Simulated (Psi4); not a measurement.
# UMP3/def2-TZVP run of GeH3O (SMILES [O][GeH3]), part 2 of 2

Psi4 1.11.

## 3. The singlet cation, same level

geh3o.inp reads:

```
memory 2200 mb

molecule {
  1 1
  O     -1.443900     0.418600     0.777300
  Ge     0.072300    -0.056300    -0.056900
  H     -0.162200    -0.091200    -1.574700
  H      0.548000    -1.418100     0.471500
  H      1.035700     1.073400     0.341400
  symmetry c1
}

set {
  basis           def2-TZVP
  reference       rhf
  puream          true
  e_convergence   1e-09
  d_convergence   1e-08
  scf_type        pk
  num_frozen_docc 10
  mp_type         conv
}

energy('mp3')
print_variables()
```

Run with:

```sh
psi4 geh3o.inp geh3o.out -n 1
```

geh3o.out:

```text
Psi4 1.11 release

   => Loading Basis Set <=

    Name: DEF2-TZVP
    Role: ORBITAL
    Keyword: BASIS

         ---------------------------------------------------------
                                   SCF
                              RHF Reference
                        1 Threads,   2098 MiB Core
         ---------------------------------------------------------

  ==> Geometry <==

    Molecular point group: c1
    Full point group: C1

    Geometry (in Angstrom), charge = 1, multiplicity = 1:

       Center              X                  Y                   Z               Mass
    ------------   -----------------  -----------------  -----------------  -----------------
         O           -1.268324265932     0.396064947631     0.697043859240    15.994914619570
         GE           0.247875734068    -0.078835052369    -0.137156140760    73.921177761000
         H            0.013375734068    -0.113735052369    -1.654956140760     1.007825032230
         H            0.723575734068    -1.440635052369     0.391243859240     1.007825032230
         H            1.211275734068     1.050864947631     0.261143859240     1.007825032230

  Running in c1 symmetry.

  Rotational constants: A =      2.59764  B =      0.35596  C =      0.35586 [cm^-1]
  Rotational constants: A =  77875.30268  B =  10671.26947  C =  10668.36850 [MHz]
  Nuclear repulsion =  113.909881399441815

  Charge       = 1
  Multiplicity = 1
  Electrons    = 42
  Nalpha       = 21
  Nbeta        = 21

  ==> Algorithm <==

  SCF Algorithm Type is PK.
  DIIS enabled.
  MOM disabled.
  Fractional occupation disabled.
  Guess Type is SAD.
  Energy threshold   = 1.00e-09
  Density threshold  = 1.00e-08
  Integral threshold = 1.00e-12

  ==> Primary Basis <==

  Basis Set: DEF2-TZVP
    Blend: DEF2-TZVP
    Number of shells: 39
    Number of basis functions: 97
    Number of Cartesian functions: 109
    Spherical Harmonics?: true
    Max angular momentum: 3

  ==> Integral Setup <==

  Using in-core PK algorithm.
   Calculation information:
      Number of atoms:                   5
      Number of AO shells:              39
      Number of primitives:             76
      Number of atomic orbitals:       109
      Number of basis functions:        97

      Integral cutoff                 1.00e-12
      Number of threads:                 1

  Performing in-core PK
  Using 22595762 doubles for integral storage.
  We computed 292187 shell quartets total.
  Whereas there are 304590 unique shell quartets.

  ==> DiskJK: Disk-Based J/K Matrices <==

    J tasked:                  Yes
    K tasked:                  Yes
    wK tasked:                  No
    Memory [MiB]:             1573
    Schwarz Cutoff:          1E-12

  Minimum eigenvalue in the overlap matrix is 5.5870544067E-03.
  Reciprocal condition number of the overlap matrix is 1.1728695667E-03.
    Using symmetric orthogonalization.

  ==> Pre-Iterations <==

  SCF Guess: Superposition of Atomic Densities via on-the-fly atomic UHF (no occupation information).

   -------------------------
    Irrep   Nso     Nmo
   -------------------------
     A         97      97
   -------------------------
    Total      97      97
   -------------------------

  ==> Iterations <==

                        Total Energy        Delta E     RMS |[F,P]|

   @RHF iter SAD: -2147.45842761265703   -2.14746e+03   0.00000e+00
   @RHF iter   1: -2150.24841983365923   -2.78999e+00   2.80068e-02 ADIIS/DIIS
   @RHF iter   2: -2150.53776063035957   -2.89341e-01   2.61557e-02 ADIIS/DIIS
   @RHF iter   3: -2151.45188380064292   -9.14123e-01   2.32437e-03 ADIIS/DIIS
   @RHF iter   4: -2151.47243892040433   -2.05551e-02   1.04795e-03 ADIIS/DIIS
   @RHF iter   5: -2151.48079303073064   -8.35411e-03   3.90571e-04 ADIIS/DIIS
   @RHF iter   6: -2151.48358117912494   -2.78815e-03   1.25522e-04 ADIIS/DIIS
   @RHF iter   7: -2151.48392678024265   -3.45601e-04   1.39036e-05 DIIS
   @RHF iter   8: -2151.48393131361991   -4.53338e-06   6.97599e-06 DIIS
   @RHF iter   9: -2151.48393255252995   -1.23891e-06   4.94049e-06 DIIS
   @RHF iter  10: -2151.48393381624373   -1.26371e-06   3.94478e-06 DIIS
   @RHF iter  11: -2151.48393581729442   -2.00105e-06   1.46659e-06 DIIS
   @RHF iter  12: -2151.48393608157676   -2.64282e-07   2.49803e-07 DIIS
   @RHF iter  13: -2151.48393608536753   -3.79077e-09   4.45593e-08 DIIS
   @RHF iter  14: -2151.48393608539163   -2.41016e-11   1.39872e-08 DIIS
   @RHF iter  15: -2151.48393608540482   -1.31877e-11   1.07685e-08 DIIS
   @RHF iter  16: -2151.48393608541028   -5.45697e-12   1.05761e-08 DIIS
   @RHF iter  17: -2151.48393608540937    9.09495e-13   1.05117e-08 DIIS
   @RHF iter  18: -2151.48393608543620   -2.68301e-11   1.02170e-08 DIIS
   @RHF iter  19: -2151.48393608558308   -1.46883e-10   8.21445e-09 DIIS
  Energy and wave function converged.

  ==> Post-Iterations <==

    Orbital Energies [Eh]
    ---------------------

    Doubly Occupied:

       1A   -405.517411     2A    -52.425638     3A    -46.514149
       4A    -46.512688     5A    -46.512222     6A    -21.070958
       7A     -7.471098     8A     -5.450173     9A     -5.445226
      10A     -5.443536    11A     -1.934192    12A     -1.920849
      13A     -1.920468    14A     -1.914582    15A     -1.914382
      16A     -1.651326    17A     -1.044403    18A     -0.951842
      19A     -0.884517    20A     -0.739937    21A     -0.710372

    Virtual:

      22A     -0.374564    23A     -0.117036    24A     -0.049110
      25A     -0.035653    26A     -0.032733    27A      0.093763
      28A      0.096895    29A      0.100769    30A      0.115947
      31A      0.119554    32A      0.192876    33A      0.280886
      34A      0.280909    35A      0.329650    36A      0.368067
      37A      0.402660    38A      0.426591    39A      0.427331
      40A      0.437453    41A      0.446233    42A      0.670070
      43A      0.797578    44A      0.798753    45A      0.863999
      46A      0.920990    47A      0.925552    48A      0.931649
      49A      0.948178    50A      0.961371    51A      1.099005
      52A      1.110303    53A      1.140166    54A      1.265515
      55A      1.421356    56A      1.429214    57A      1.765549
      58A      1.770633    59A      1.832951    60A      1.847855
      61A      1.887802    62A      1.934304    63A      1.946629
      64A      1.986675    65A      2.024455    66A      2.354623
      67A      2.396061    68A      2.401907    69A      2.520871
      70A      2.563214    71A      2.564432    72A      2.685726
      73A      2.699426    74A      2.734472    75A      2.844890
      76A      2.851467    77A      2.947862    78A      2.981750
      79A      2.988729    80A      3.330914    81A      4.551015
      82A      4.561138    83A      4.886918    84A      5.111285
      85A      5.113095    86A      5.159362    87A      5.159652
      88A      5.235135    89A      5.289997    90A      5.302728
      91A      5.930981    92A      6.287422    93A      6.292756
      94A      6.542824    95A      6.600766    96A      6.981429
      97A     44.433432

    Final Occupation by Irrep:
              A
    DOCC [    21 ]
    NA   [    21 ]
    NB   [    21 ]

  @RHF Final Energy: -2151.48393608558308

   => Energetics <=

    Nuclear Repulsion Energy =            113.9098813994418151
    One-Electron Energy =               -3214.8876968229074009
    Two-Electron Energy =                 949.4938793378825039
    Total Energy =                      -2151.4839360855830819

Computation Completed

Properties will be evaluated at   0.000000,   0.000000,   0.000000 [a0]

Properties computed using the SCF density matrix

 Multipole Moments:

 ------------------------------------------------------------------------------------
     Multipole            Electronic (a.u.)      Nuclear  (a.u.)        Total (a.u.)
 ------------------------------------------------------------------------------------

 L = 1.  Multiply by 2.5417464519 to convert [e a0] to [Debye]
 Dipole X            :          0.3755766           -0.5033161           -0.1277395
 Dipole Y            :         -0.1057064            0.2688943            0.1631879
 Dipole Z            :         -0.1989588            0.3491948            0.1502361
 Magnitude           :                                                    0.2559659

 ------------------------------------------------------------------------------------

	total time  =          4 seconds =       0.07 minutes
 MINTS: Wrapper to libmints.

   Calculation information:
      Number of threads:                 1
      Number of atoms:                   5
      Number of AO shells:              39
      Number of SO shells:              39
      Number of primitives:             76
      Number of atomic orbitals:       109
      Number of basis functions:        97

      Number of irreps:                  1
      Integral cutoff                 1.00e-12
      Number of functions per irrep: [  97 ]

 OEINTS: Overlap, kinetic, potential, dipole, and quadrupole integrals
         stored in file 35.

      Computing two-electron integrals...done
      Computed 10343380 non-zero two-electron integrals.
        Stored in file 33.

  Module OCC Options:
  ----------------------------------------------------------------------------
  ACTIVE                        => (empty)
  BASIS_RELATIVISTIC            => (empty)
  BENCH                         => (empty)
  CACHELEVEL                    => (empty)
  CCL_ENERGY                    => (empty)
  CC_MAXITER                    => (empty)
  CC_TYPE                       => (empty)
  CEPA_OS_SCALE                 => (empty)
  CEPA_SOS_SCALE                => (empty)
  CEPA_SS_SCALE                 => (empty)
  CEPA_TYPE                     => (empty)
  CI_TYPE                       => (empty)
  CUBEPROP_BASIS_FUNCTIONS      => (empty)
  CUBEPROP_FILEPATH             => (empty)
  CUBEPROP_ISOCONTOUR_THRESHOLD => (empty)
  CUBEPROP_ORBITALS             => (empty)
  CUBEPROP_TASKS                => (empty)
  CUBIC_BASIS_TOLERANCE         => (empty)
  CUBIC_BLOCK_MAX_POINTS        => (empty)
  CUBIC_GRID_OVERAGE            => (empty)
  CUBIC_GRID_SPACING            => (empty)
  CUTOFF                        => (empty)
  DDX                           => (empty)
  DEBUG                         => (empty)
  DERTYPE                       => (empty)
  DF_BASIS_CC                   => (empty)
  DIE_IF_NOT_CONVERGED          => (empty)
  DIIS_MAX_VECS                 => (empty)
  DIIS_MIN_VECS                 => (empty)
  DKH_ORDER                     => (empty)
  DOCC                          => (empty)
  DO_DIIS                       => (empty)
  DO_LEVEL_SHIFT                => (empty)
  DO_SCS                        => (empty)
  DO_SOS                        => (empty)
  E3_SCALE                      => (empty)
  EA_POLES                      => (empty)
  EKT_EA                        => (empty)
  EKT_IP                        => (empty)
  EP_EA_POLES                   => (empty)
  EP_IP_POLES                   => (empty)
  EP_MAXITER                    => (empty)
  EXTERNAL_POTENTIAL_SYMMETRY   => (empty)
  E_CONVERGENCE                 => 1e-09           !
  FREEZE_CORE                   => (empty)
  FREEZE_CORE_POLICY            => (empty)
  FROZEN_DOCC                   => (empty)
  FROZEN_UOCC                   => (empty)
  INTEGRAL_PACKAGE              => (empty)
  IP_POLES                      => (empty)
  LEVEL_SHIFT                   => (empty)
  LITERAL_CFOUR                 => (empty)
  LS_THC_BASIS_TOLERANCE        => (empty)
  LS_THC_DF                     => (empty)
  LS_THC_PRUNING_SCHEME         => (empty)
  LS_THC_RADIAL_POINTS          => (empty)
  LS_THC_SPHERICAL_POINTS       => (empty)
  LS_THC_S_EPSILON              => (empty)
  LS_THC_WEIGHTS_TOLERANCE      => (empty)
  MAT_NUM_COLUMN_PRINT          => (empty)
  MAX_MOGRAD_CONVERGENCE        => (empty)
  MAX_RADIAL_MOMENT             => (empty)
  MBIS_D_CONVERGENCE            => (empty)
  MBIS_MAXITER                  => (empty)
  MBIS_PRUNING_SCHEME           => (empty)
  MBIS_RADIAL_POINTS            => (empty)
  MBIS_SPHERICAL_POINTS         => (empty)
  MOGRAD_DAMPING                => (empty)
  MOLDEN_WITH_VIRTUAL           => (empty)
  MO_MAXITER                    => (empty)
  MO_READ                       => (empty)
  MO_STEP_MAX                   => (empty)
  MO_WRITE                      => (empty)
  MP2_OS_SCALE                  => (empty)
  MP2_SOS_SCALE                 => (empty)
  MP2_SOS_SCALE2                => (empty)
  MP2_SS_SCALE                  => (empty)
  MP2_TYPE                      => (empty)
  MP_TYPE                       => CONV            !
  NAT_ORBS                      => (empty)
  NUM_FROZEN_DOCC               => 10              !
  NUM_FROZEN_UOCC               => (empty)
  NUM_GPUS                      => (empty)
  OCC_ORBS_PRINT                => (empty)
  OEPROP                        => (empty)
  OPT_METHOD                    => (empty)
  ORBITAL_OPTIMIZER_PACKAGE     => (empty)
  ORB_OPT                       => FALSE           !
  ORB_RESP_SOLVER               => (empty)
  ORTH_TYPE                     => (empty)
  OS_SCALE                      => (empty)
  PARENT_SYMMETRY               => (empty)
  PCG_BETA_TYPE                 => (empty)
  PCG_CONVERGENCE               => (empty)
  PCG_MAXITER                   => (empty)
  PCM                           => (empty)
  PE                            => (empty)
  PRINT                         => (empty)
  PRINT_NOONS                   => (empty)
  PROPERTIES                    => (empty)
  PROPERTIES_ORIGIN             => (empty)
  PUREAM                        => TRUE            !
  QC_MODULE                     => (empty)
  RAS1                          => (empty)
  RAS2                          => (empty)
  RAS3                          => (empty)
  RAS4                          => (empty)
  RELATIVISTIC                  => (empty)
  RELAXED                       => (empty)
  REMP_A                        => (empty)
  RESTRICTED_DOCC               => (empty)
  RESTRICTED_UOCC               => (empty)
  RMS_MOGRAD_CONVERGENCE        => (empty)
  R_CONVERGENCE                 => (empty)
  SCF_TYPE                      => PK              !
  SCREENING                     => (empty)
  SCS_TYPE                      => (empty)
  SOCC                          => (empty)
  SOS_TYPE                      => (empty)
  SPIN_SCALE_TYPE               => NONE            !
  SS_SCALE                      => (empty)
  SYMMETRIZE                    => (empty)
  TPDM_ABCD_TYPE                => (empty)
  WFN                           => (empty)
  WFN_TYPE                      => OMP3            !
  WRITER_FILE_LABEL             => (empty)
  ZORA_BASIS_TOLERANCE          => (empty)
  ZORA_NR_DEBUG                 => (empty)
  ZORA_PRUNING_SCHEME           => (empty)
  ZORA_RADIAL_POINTS            => (empty)
  ZORA_SPHERICAL_POINTS         => (empty)

 ==============================================================================
 ==============================================================================
 ==============================================================================

                             MP3

 ==============================================================================
 ==============================================================================
 ==============================================================================

	MO spaces per irreps...

	IRREP   FC    OCC   VIR  FV
	==============================
	   A    10    11    76    0
	==============================

	Computing MP2 energy using SCF MOs (Canonical MP2)...
	==============================================================================
	Nuclear Repulsion Energy (a.u.)    :   113.90988139944182
	SCF Energy (a.u.)                  : -2151.48393608558308
	REF Energy (a.u.)                  : -2151.48393608558308
	Alpha-Alpha Contribution (a.u.)    :    -0.05163686292050
	Alpha-Beta Contribution (a.u.)     :    -0.32104707940496
	Beta-Beta Contribution (a.u.)      :    -0.05163686292050
	Scaled_SS Correlation Energy (a.u.):    -0.03442457528033
	Scaled_OS Correlation Energy (a.u.):    -0.38525649528595
	SCS-MP2 Total Energy (a.u.)        : -2151.90361715614927
	SOS-MP2 Total Energy (a.u.)        : -2151.90129728880947
	SCSN-MP2 Total Energy (a.u.)       : -2151.66569784306284
	SCS-MP2-VDW Total Energy (a.u.)    : -2151.94651321014180
	SOS-PI-MP2 Total Energy (a.u.)     : -2151.93340199675004
	MP2 Correlation Energy (a.u.)      :    -0.42432080524595
	MP2 Total Energy (a.u.)            : -2151.90825689082885
	==============================================================================

	Computing MP3 energy using SCF MOs (Canonical MP3)...
	==============================================================================
	Nuclear Repulsion Energy (a.u.)    :   113.90988139944182
	SCF Energy (a.u.)                  : -2151.48393608558308
	REF Energy (a.u.)                  : -2151.48393608558308
	Alpha-Alpha Contribution (a.u.)    :    -0.04843901523125
	Alpha-Beta Contribution (a.u.)     :    -0.34638984726878
	Beta-Beta Contribution (a.u.)      :    -0.04843901523125
	MP2.5 Correlation Energy (a.u.)    :    -0.43379434148846
	MP2.5 Total Energy (a.u.)          : -2151.91773042707155
	SCS-MP3 Total Energy (a.u.)        : -2151.90835392427061
	3rd Order Energy (a.u.)            :    -0.01894707248539
	MP3 Correlation Energy (a.u.)      :    -0.44326787773127
	MP3 Total Energy (a.u.)            : -2151.92720396331424
	==============================================================================

	total time  =          8 seconds =       0.13 minutes

  Variable Map:
  ----------------------------------------------------------------------------
  "CURRENT CORRELATION ENERGY"             =>      -0.443267877731
  "CURRENT ENERGY"                         =>   -2151.927203963314
  "CURRENT REFERENCE ENERGY"               =>   -2151.483936085583
  "DD SOLVATION ENERGY"                    =>       0.000000000000
  "HF KINETIC ENERGY"                      =>    2151.537872352464
  "HF POTENTIAL ENERGY"                    =>   -4303.021808438047
  "HF TOTAL ENERGY"                        =>   -2151.483936085583
  "HF VIRIAL RATIO"                        =>       1.999974931296
  "MP2 CORRELATION ENERGY"                 =>      -0.424320805246
  "MP2 DOUBLES ENERGY"                     =>      -0.424320805246
  "MP2 OPPOSITE-SPIN CORRELATION ENERGY"   =>      -0.321047079405
  "MP2 SAME-SPIN CORRELATION ENERGY"       =>      -0.103273725841
  "MP2 SINGLES ENERGY"                     =>       0.000000000000
  "MP2 TOTAL ENERGY"                       =>   -2151.908256890829
  "MP2.5 CORRELATION ENERGY"               =>      -0.433794341488
  "MP2.5 DOUBLES ENERGY"                   =>      -0.433794341489
  "MP2.5 OPPOSITE-SPIN CORRELATION ENERGY" =>      -0.333718463337
  "MP2.5 SAME-SPIN CORRELATION ENERGY"     =>      -0.100075878152
  "MP2.5 SINGLES ENERGY"                   =>       0.000000000000
  "MP2.5 TOTAL ENERGY"                     =>   -2151.917730427072
  "MP3 CORRELATION ENERGY"                 =>      -0.443267877731
  "MP3 DOUBLES ENERGY"                     =>      -0.443267877731
  "MP3 OPPOSITE-SPIN CORRELATION ENERGY"   =>      -0.346389847269
  "MP3 SAME-SPIN CORRELATION ENERGY"       =>      -0.096878030462
  "MP3 SINGLES ENERGY"                     =>       0.000000000000
  "MP3 TOTAL ENERGY"                       =>   -2151.927203963314
  "NUCLEAR REPULSION ENERGY"               =>     113.909881399442
  "ONE-ELECTRON ENERGY"                    =>   -3214.887696822907
  "PCM POLARIZATION ENERGY"                =>       0.000000000000
  "PE ENERGY"                              =>       0.000000000000
  "SCF ITERATION ENERGY"                   =>   -2151.483936085583
  "SCF ITERATIONS"                         =>      19.000000000000
  "SCF TOTAL ENERGY"                       =>   -2151.483936085583
  "SCS(N)-MP2 CORRELATION ENERGY"          =>      -0.181761757480
  "SCS(N)-MP2 TOTAL ENERGY"                =>   -2151.665697843063
  "SCS-MP2 CORRELATION ENERGY"             =>      -0.419681070566
  "SCS-MP2 TOTAL ENERGY"                   =>   -2151.903617156149
  "SCS-MP2-VDW CORRELATION ENERGY"         =>      -0.462577124559
  "SCS-MP2-VDW TOTAL ENERGY"               =>   -2151.946513210142
  "SCS-MP3 CORRELATION ENERGY"             =>      -0.424417838688
  "SCS-MP3 TOTAL ENERGY"                   =>   -2151.908353924271
  "SOS-MP2 CORRELATION ENERGY"             =>      -0.417361203226
  "SOS-MP2 TOTAL ENERGY"                   =>   -2151.901297288809
  "SOS-PI-MP2 CORRELATION ENERGY"          =>      -0.449465911167
  "SOS-PI-MP2 TOTAL ENERGY"                =>   -2151.933401996750
  "TWO-ELECTRON ENERGY"                    =>     949.493879337883

  Array Variable Map:
  ----------------------------------------------------------------------------
  "CURRENT DIPOLE"                         =>      -0.127739509610 ... 0.150236069122 1 by 3
  "SCF DIPOLE"                             =>      -0.127739509610 ... 0.150236069122 1 by 3
  "SCF TOTAL ENERGIES"                     =>   -2147.458427612657 ... -2151.483936085583 1 by 20

    Psi4 run time: 0:00:14.82
```

Wall time 17 s (1 thread of AMD EPYC 7R43 (Zen 3), shared host); peak memory 0.73 GiB.

## 4. What came out

The summary covers parts 1 to 2.

At UMP3/def2-TZVP, 10 core orbitals frozen:

| quantity | value |
| --- | --- |
| doublet GeH3O: total energy | -2152.41995 Eh |
| doublet GeH3O: HOMO energy (Hartree–Fock orbitals) (highest over α and β) | -12.34 eV |
| doublet GeH3O: LUMO energy (Hartree–Fock orbitals) (lowest over α and β) | 2.07 eV |
| doublet GeH3O: correlation energy (10 core orbitals frozen) | -453.2 mEh |
| doublet GeH3O: ⟨S²⟩ of the reference determinant | 0.758 |
| singlet cation: total energy | -2151.92720 Eh |
| singlet cation: HOMO energy (Hartree–Fock orbitals) | -19.33 eV |
| singlet cation: LUMO energy (Hartree–Fock orbitals) | -10.19 eV |
| singlet cation: HOMO–LUMO gap (Hartree–Fock orbitals) | 9.14 eV |
| singlet cation: correlation energy (10 core orbitals frozen) | -443.3 mEh |
| vertical ionisation energy (to the singlet cation) | 13.408 eV |

What this shows: Removing an electron at fixed nuclei costs 13.41 eV (1294 kJ/mol). Only the singlet of the ionised species was computed; a triplet could lie lower.
